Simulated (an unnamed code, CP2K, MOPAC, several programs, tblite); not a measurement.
## Al3BiAs2 (ordering on zincblende) from semi-empirical methods to plane-wave DFT

An ordered 6-atom cell of Al3BiAs2 on the zincblende lattice (P3m1), relaxed with r2SCAN in the unnamed code, was computed with several methods. It is trigonal, P3m1 (No. 156); a = 4.170 Å, c = 10.250 Å in the conventional setting, 25.72 Å³ an atom. As has 4 Al at 2.46–2.52 Å; As has 4 Al at 2.47–2.52 Å; Bi has 4 Al at 2.64–2.72 Å; Al has 4 As at 2.47–2.52 Å; Al has 3 As at 2.52 Å and 1 Bi at 2.72 Å; Al has 1 As at 2.46 Å and 3 Bi at 2.64 Å. All values are calculated for a non-magnetic cell, which may be hypothetical.

```
CELL_PARAMETERS angstrom
4.16985 0.00000 0.00000
-2.08493 3.61120 0.00000
0.00000 0.00000 10.24968
ATOMIC_POSITIONS crystal
As 0.00000 0.00000 0.01035
As 0.33333 0.66667 0.32436
Bi 0.66667 0.33333 0.66358
Al 0.33333 0.66667 0.08361
Al 0.66667 0.33333 0.39780
Al 0.00000 0.00000 0.77030
```

Gaps and times are for a single point on this cell; volume and bulk modulus come from each method's own relaxation or energy curve at fixed shape, which is too stiff where a cell has free coordinates or axes. Times are rough, from shared hosts (Arm Neoverse V2), and each method has its own mesh and cell size. A double dagger marks a value from a curve with shape and coordinates held. PM7 (MOPAC): levels, charges or heat of formation failed a check of plausibility, so no values are given. PM6 (MOPAC), PM7 (MOPAC), GFN1-xTB (tblite) treat a cluster of cells at its zone centre, which samples few k points: where these miss a band edge, the gap comes out too large for that reason alone. Gaps from k meshes are read at a limited set of points (mesh, symmetry points, PBE's band edges), so each method's own least gap may be somewhat smaller. xTB and the PM methods were fitted mostly to molecules, and can miss a solid's gap by electronvolts. Minimal bases can be far off for gaps. d marks a direct gap, i an indirect one (no mark: not told apart), a dash a value that wasn't computed or didn't pass its checks.

```
                          method              kind  gap (eV)  own volume (Å³/atom)  bulk modulus (GPa)  atoms computed  processor time
               GFN1-xTB (tblite)     tight binding      0.19                27.22‡                 49‡              54               –
light PBE (260 eV, its own mesh)  light plane-wave         0                     –                   –               6             5 s
                  PBE/SZV (CP2K)       small basis    0.25 d                27.42‡                 55‡               6               –
                 PBE/DZVP (CP2K)       small basis    0.02 d                26.68‡                 54‡               6               –
                     PM7 (MOPAC)    semi-empirical         –                     –                   –              54               –
                             PBE         semilocal         0                 26.52                 55‡               6            46 s
                     PM6 (MOPAC)    semi-empirical      2.95                     –                   –              54               –
                          r2SCAN         semilocal    0.42 d                 25.72                 63‡               6            92 s
```

Against r2SCAN (0.42 eV) the nearest gap at the points sampled is that of PBE/SZV (CP2K) (-0.17 eV) and the farthest that of PM6 (MOPAC) (+2.54 eV). r2SCAN is only a yardstick of convenience: semilocal gaps usually lie below measured ones, which GLLB-SC and hybrids aim to mend.

Volumes against r2SCAN's: PBE +3.1 %.

Runs without a result: GFN2-xTB (tblite) (single point).

With PBE the bands overlap or touch, or nearly. Semilocal functionals can close a real gap, so this doesn't show a metal; small gaps of other methods may in turn close between the points read or with spin-orbit coupling, and the solid may be a semimetal.

Spin-orbit coupling is left out; in compounds of Pb, Bi, Tl or Hg it can lower a gap by up to about 1 eV, split its edges or invert the bands.
